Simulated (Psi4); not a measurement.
# C5H10O2 (4-methyl-1,3-dioxane) at 3 levels

Wanted: a comparison of 3 runs (M06-L/6-31G*, TPSS/6-31G*, r2SCAN/6-31G*) of C5H10O2 (4-methyl-1,3-dioxane). 

The calculation is run with Psi4 1.11.

### Step 1. The molecule

C5H10O2 has 17 atoms, charge 0, and is taken as a singlet. SMILES: `CC1CCOCO1`. One bond was lengthened or shortened from a relaxed shape.

Some bond lengths: C1–C2 1.507 Å, C2–C3 1.521 Å, C3–C4 1.517 Å, C4–O5 1.413 Å, O5–C6 1.394 Å, C2–O7 1.421 Å, C6–O7 1.393 Å, C1–H8 1.092 Å, C1–H9 1.255 Å, C1–H10 1.092 Å, C2–H11 1.104 Å, C3–H12 1.094 Å, C3–H13 1.094 Å, C4–H14 1.091 Å, C4–H15 1.102 Å, C6–H16 1.089 Å. Some angles: C1–C2–C3 113.6°, C1–C2–O7 107.7°, C3–C2–O7 109.3°, C2–C3–C4 109.4°, C3–C4–O5 110.5°, C4–O5–C6 110.6°, O5–C6–O7 113.0°, C2–O7–C6 111.5°, C1–C2–H11 109.6°, C3–C2–H11 108.5°.

### Step 2. Energy and gradient at M06-L/6-31G(d) (spherical functions) (run 1)

Contents of c5h10o2.xyz:

```xyz
17
C5H10O2
C      2.009622     0.440977    -0.423714
C      0.650552     0.070687     0.111136
C     -0.365098     1.199847     0.025916
C     -1.737028     0.673907     0.404516
O     -2.056228    -0.470253    -0.360634
C     -1.079358    -1.452213    -0.205424
O      0.179642    -1.041183    -0.637924
H      2.427242     1.276517     0.142326
H      2.796370    -0.533250    -0.340440
H      1.934762     0.734517    -1.473094
H      0.740202    -0.241283     1.166536
H     -0.076468     2.021467     0.688346
H     -0.388218     1.580287    -0.999894
H     -2.521528     1.408047     0.215816
H     -1.760148     0.416937     1.476016
H     -1.372428    -2.301153    -0.822104
H     -1.024098    -1.750293     0.858766
```

Contents of calc.py:

```python
import psi4

psi4.set_memory(2200000000)
psi4.set_num_threads(1)
psi4.core.set_output_file('output.dat', False)

with open('c5h10o2.xyz') as f:
    atoms = ''.join(f.readlines()[2:])
geom = psi4.geometry('0 1\n' + atoms + 'symmetry c1\nno_reorient\nno_com')

psi4.set_options({
    'basis': '6-31G*',
    'puream': True,
    'e_convergence': 1e-09,
    'd_convergence': 1e-08,
    'scf_type': 'pk',
    'dft_radial_points': 99,
    'dft_spherical_points': 590,
})

e = psi4.gradient('m06-l')
print('gradient / Eh bohr^-1')
print(e.np.round(6))
```

On the command line:

```bash
python calc.py
```

output.dat:

```text
[...]
  Running in c1 symmetry.
[...]
  Nuclear repulsion =  340.924446647670948
[...]
  Multiplicity = 1
[...]
  Nalpha       = 28
  Nbeta        = 28
[...]
    Number of basis functions: 118
[...]
   @RKS iter   1:  -346.53071020575641   -2.15802e-01   7.24199e-03 DIIS/ADIIS
[...]
   @RKS iter  13:  -346.91389700963452   -8.01492e-12   8.39947e-09 DIIS
[...]
    Orbital Energies [Eh]
    ---------------------
    Doubly Occupied:
       1A    -18.984456     2A    -18.982276     3A    -10.142651
       4A    -10.111954     5A    -10.105461     6A    -10.063044
       7A    -10.057021     8A     -1.048720     9A     -0.984391
      10A     -0.770806    11A     -0.691786    12A     -0.640840
      13A     -0.592564    14A     -0.540487    15A     -0.469534
      16A     -0.462456    17A     -0.442830    18A     -0.418202
      19A     -0.411999    20A     -0.374234    21A     -0.361802
      22A     -0.351388    23A     -0.328656    24A     -0.314839
      25A     -0.289803    26A     -0.282643    27A     -0.231280
      28A     -0.224360
[...]
  @RKS Final Energy:  -346.91389700963452
   => Energetics <=
    Nuclear Repulsion Energy =            340.9244466476709476
    One-Electron Energy =               -1146.9816096312588343
    Two-Electron Energy =                 507.2420933450613347
    DFT Exchange-Correlation Energy =     -48.0988273711079444
    Empirical Dispersion Energy =           0.0000000000000000
    VV10 Nonlocal Energy =                  0.0000000000000000
    Total Energy =                       -346.9138970096345247
[...]
 Multipole Moments:
 ------------------------------------------------------------------------------------
     Multipole            Electronic (a.u.)      Nuclear  (a.u.)        Total (a.u.)
 ------------------------------------------------------------------------------------
 L = 1.  Multiply by 2.5417464519 to convert [e a0] to [Debye]
 Dipole X            :         33.0500559          -32.8526241            0.1974317
 Dipole Y            :          7.7935257           -7.3330161            0.4605096
 Dipole Z            :         14.8867657          -14.3649610            0.5218047
 Magnitude           :                                                    0.7234145
[...]
  -Total Gradient:
     Atom            X                  Y                   Z
    ------   -----------------  -----------------  -----------------
       1       -0.036297052043     0.049576491099    -0.005689720264
       2       -0.003224093056     0.000367837638    -0.000504644299
       3        0.000036822534     0.000619628901    -0.001004148894
       4       -0.002810227189    -0.000516750614     0.000833136392
       5        0.006606050450     0.000009974313     0.003574309669
       6       -0.000918273540    -0.001658232162    -0.000603226334
       7       -0.003109424822     0.003758717809     0.005184949565
       8       -0.002914087280    -0.000203787709    -0.001400412753
       9        0.041991659351    -0.052974759342     0.005090809887
      10       -0.001937485291     0.001448116850     0.002742361084
      11        0.000681293923     0.001021087195    -0.003791127973
      12       -0.000864474730    -0.002706852905    -0.001048056284
[...]
```

Standard output:

```text
gradient / Eh bohr^-1
[[-3.6297e-02  4.9576e-02 -5.6900e-03]
 [-3.2240e-03  3.6800e-04 -5.0500e-04]
 [ 3.7000e-05  6.2000e-04 -1.0040e-03]
 [-2.8100e-03 -5.1700e-04  8.3300e-04]
 [ 6.6060e-03  1.0000e-05  3.5740e-03]
 [-9.1800e-04 -1.6580e-03 -6.0300e-04]
 [-3.1090e-03  3.7590e-03  5.1850e-03]
 [-2.9140e-03 -2.0400e-04 -1.4000e-03]
 [ 4.1992e-02 -5.2975e-02  5.0910e-03]
 [-1.9370e-03  1.4480e-03  2.7420e-03]
 [ 6.8100e-04  1.0210e-03 -3.7910e-03]
 [-8.6400e-04 -2.7070e-03 -1.0480e-03]
 [ 1.4500e-04 -1.0550e-03  2.5070e-03]
 [ 2.4160e-03 -9.7300e-04  3.3200e-04]
 [-2.0100e-04  8.3300e-04 -3.5300e-03]
 [ 5.9900e-04  1.4100e-03  1.2730e-03]
 [-2.2500e-04  1.0690e-03 -3.9470e-03]]
```

Run time: 93 s. Hardware: 1 thread of AMD EPYC 9B45 (Zen 5), shared host; peak memory 0.76 GiB.

### Step 3. Energy and forces at TPSS/6-31G(d) (spherical functions) (run 2)

Contents of calc.dat:

```
memory 2200 MB

molecule m {
  C      2.009622     0.440977    -0.423714
  C      0.650552     0.070687     0.111136
  C     -0.365098     1.199847     0.025916
  C     -1.737028     0.673907     0.404516
  O     -2.056228    -0.470253    -0.360634
  C     -1.079358    -1.452213    -0.205424
  O      0.179642    -1.041183    -0.637924
  H      2.427242     1.276517     0.142326
  H      2.796370    -0.533250    -0.340440
  H      1.934762     0.734517    -1.473094
  H      0.740202    -0.241283     1.166536
  H     -0.076468     2.021467     0.688346
  H     -0.388218     1.580287    -0.999894
  H     -2.521528     1.408047     0.215816
  H     -1.760148     0.416937     1.476016
  H     -1.372428    -2.301153    -0.822104
  H     -1.024098    -1.750293     0.858766
  symmetry c1
  no_reorient
  no_com
}

set puream true
set e_convergence 1e-09
set d_convergence 1e-08
set scf_type pk
set dft_radial_points 99
set dft_spherical_points 590

result, w = gradient("tpss/6-31G*", return_wfn=True)
oeprop(w, "QUADRUPOLE", "MULLIKEN_CHARGES", "LOWDIN_CHARGES")
print_variables()
```

On the command line:

```bash
psi4 calc.dat calc.out -n 1
```

calc.out, shortened:

```text
[...]
  Running in c1 symmetry.
[...]
  Nuclear repulsion =  340.924446647670948
[...]
  Multiplicity = 1
[...]
  Nalpha       = 28
  Nbeta        = 28
[...]
    Number of basis functions: 118
[...]
   @RKS iter   1:  -346.56706383540802   -6.73847e-02   7.91180e-03 DIIS/ADIIS
[...]
   @RKS iter  13:  -347.02032625451000   -2.95586e-12   2.42748e-09 DIIS
[...]
  @RKS Final Energy:  -347.02032625451000
   => Energetics <=
    Nuclear Repulsion Energy =            340.9244466476709476
    One-Electron Energy =               -1147.1218566180941707
    Two-Electron Energy =                 507.3828659015621838
    DFT Exchange-Correlation Energy =     -48.2057821856489781
    Empirical Dispersion Energy =           0.0000000000000000
    VV10 Nonlocal Energy =                  0.0000000000000000
    Total Energy =                       -347.0203262545099960
[...]
  -Total Gradient:
     Atom            X                  Y                   Z
    ------   -----------------  -----------------  -----------------
       1       -0.042337996187     0.045373957008    -0.002001051226
       2       -0.004513450056     0.001421851729    -0.009707189829
       3       -0.002236451219    -0.008429408468     0.002374068680
       4        0.003505771052    -0.005662381298    -0.007452276597
       5        0.016531379971     0.000601322641     0.010509742253
       6        0.002231470015     0.010952945527    -0.005381200974
       7       -0.010253266298     0.007657207280     0.013846175534
       8       -0.003525994193    -0.000920823023    -0.002434114626
       9        0.039849181750    -0.050193050275     0.004686791920
      10       -0.001917656539     0.001415518893     0.003826108181
      11       -0.000112266875     0.000593611076    -0.003779671630
      12       -0.001036395795    -0.003604640227    -0.002322102094
[...]
```

Run time: 1.7 min. Hardware: 1 thread of AMD EPYC 9B45 (Zen 5), shared host; peak memory 0.76 GiB.

### Step 4. A single-point energy at r2SCAN/6-31G(d) (spherical functions) (run 3)

Contents of job.in:

```
memory 2200 mb

molecule geom {
  0 1
  C      2.009622     0.440977    -0.423714
  C      0.650552     0.070687     0.111136
  C     -0.365098     1.199847     0.025916
  C     -1.737028     0.673907     0.404516
  O     -2.056228    -0.470253    -0.360634
  C     -1.079358    -1.452213    -0.205424
  O      0.179642    -1.041183    -0.637924
  H      2.427242     1.276517     0.142326
  H      2.796370    -0.533250    -0.340440
  H      1.934762     0.734517    -1.473094
  H      0.740202    -0.241283     1.166536
  H     -0.076468     2.021467     0.688346
  H     -0.388218     1.580287    -0.999894
  H     -2.521528     1.408047     0.215816
  H     -1.760148     0.416937     1.476016
  H     -1.372428    -2.301153    -0.822104
  H     -1.024098    -1.750293     0.858766
  units angstrom
  symmetry c1
  no_reorient
  no_com
}

set globals {
  puream true
  e_convergence 1e-09
  d_convergence 1e-08
  scf_type pk
  dft_radial_points 99
  dft_spherical_points 590
}

E, wfn = energy("r2scan/6-31G*", return_wfn=True)
oeprop(wfn, "WIBERG_LOWDIN_INDICES", "MULLIKEN_CHARGES", "DIPOLE")
print_variables()
```

On the command line:

```bash
psi4 -i job.in -o job.out -n 1
```

job.out, shortened:

```text
[...]
  Running in c1 symmetry.
[...]
  Nuclear repulsion =  340.924446647670948
[...]
  Multiplicity = 1
[...]
  Nalpha       = 28
  Nbeta        = 28
[...]
    Number of basis functions: 118
[...]
   @RKS iter   1:  -346.36157196871631   -1.06516e-01   7.47546e-03 ADIIS/DIIS
[...]
   @RKS iter  13:  -346.76688985437880   -3.18323e-12   2.04952e-09 DIIS
[...]
  @RKS Final Energy:  -346.76688985437880
   => Energetics <=
    Nuclear Repulsion Energy =            340.9244466476709476
    One-Electron Energy =               -1147.0293937248134171
    Two-Electron Energy =                 507.2536255802673395
    DFT Exchange-Correlation Energy =     -47.9155683575036804
    Empirical Dispersion Energy =           0.0000000000000000
    VV10 Nonlocal Energy =                  0.0000000000000000
    Total Energy =                       -346.7668898543788032
[...]
 Multipole Moments:
 ------------------------------------------------------------------------------------
     Multipole            Electronic (a.u.)      Nuclear  (a.u.)        Total (a.u.)
 ------------------------------------------------------------------------------------
 L = 1.  Multiply by 2.5417464519 to convert [e a0] to [Debye]
 Dipole X            :         33.0513017          -32.8526241            0.1986776
 Dipole Y            :          7.7889538           -7.3330161            0.4559377
 Dipole Z            :         14.9157114          -14.3649610            0.5507504
 Magnitude           :                                                    0.7420768
[...]
  Mulliken Charges: (a.u.)
   Center  Symbol    Alpha    Beta     Spin     Total
       1     C     3.26016  3.26016  0.00000 -0.52032
       2     C     2.93638  2.93638  0.00000  0.12724
       3     C     3.17302  3.17302  0.00000 -0.34605
       4     C     3.04174  3.04174  0.00000 -0.08349
       5     O     4.23590  4.23590  0.00000 -0.47180
       6     C     2.91654  2.91654  0.00000  0.16692
       7     O     4.24104  4.24104  0.00000 -0.48208
       8     H     0.41193  0.41193  0.00000  0.17614
       9     H     0.42671  0.42671  0.00000  0.14659
      10     H     0.40526  0.40526  0.00000  0.18948
      11     H     0.43333  0.43333  0.00000  0.13335
[...]
```

Wall time 81 s (1 thread of AMD EPYC 9B45 (Zen 5), shared host); peak memory 0.76 GiB.

### Step 5. The series

| run | level | task | energy (Eh) | dipole moment (D) | HOMO energy (eV) | LUMO energy (eV) | wall time |
| --- | --- | --- | --- | --- | --- | --- | --- |
| 1 | M06-L/6-31G* (spherical functions) | gradient | -346.913897 | 1.84 | -6.11 | 2.15 | 93 s |
| 2 | TPSS/6-31G* (spherical functions) | gradient | -347.020326 | 1.84 | -5.77 | 2.06 | 1.7 min |
| 3 | r2SCAN/6-31G* (spherical functions) | energy | -346.766890 | 1.89 | -6.08 | 2.19 | 81 s |

### Step 6. Summary of results

```
            quantity          value
 run 3: total energy  -346.76689 Eh
run 3: dipole moment         1.89 D
  run 3: HOMO energy       -6.08 eV
  run 3: LUMO energy        2.19 eV
run 3: HOMO–LUMO gap        8.26 eV
```

In words: The dipole moment (its size) runs from 1.84 D (M06-L/6-31G*) to 1.89 D (r2SCAN/6-31G*). The HOMO–LUMO gap runs from 7.83 eV (TPSS/6-31G*) to 8.26 eV (r2SCAN/6-31G*). Totals of different functionals can't be ranked against each other. All runs together took 4.6 min, the longest 1.7 min.
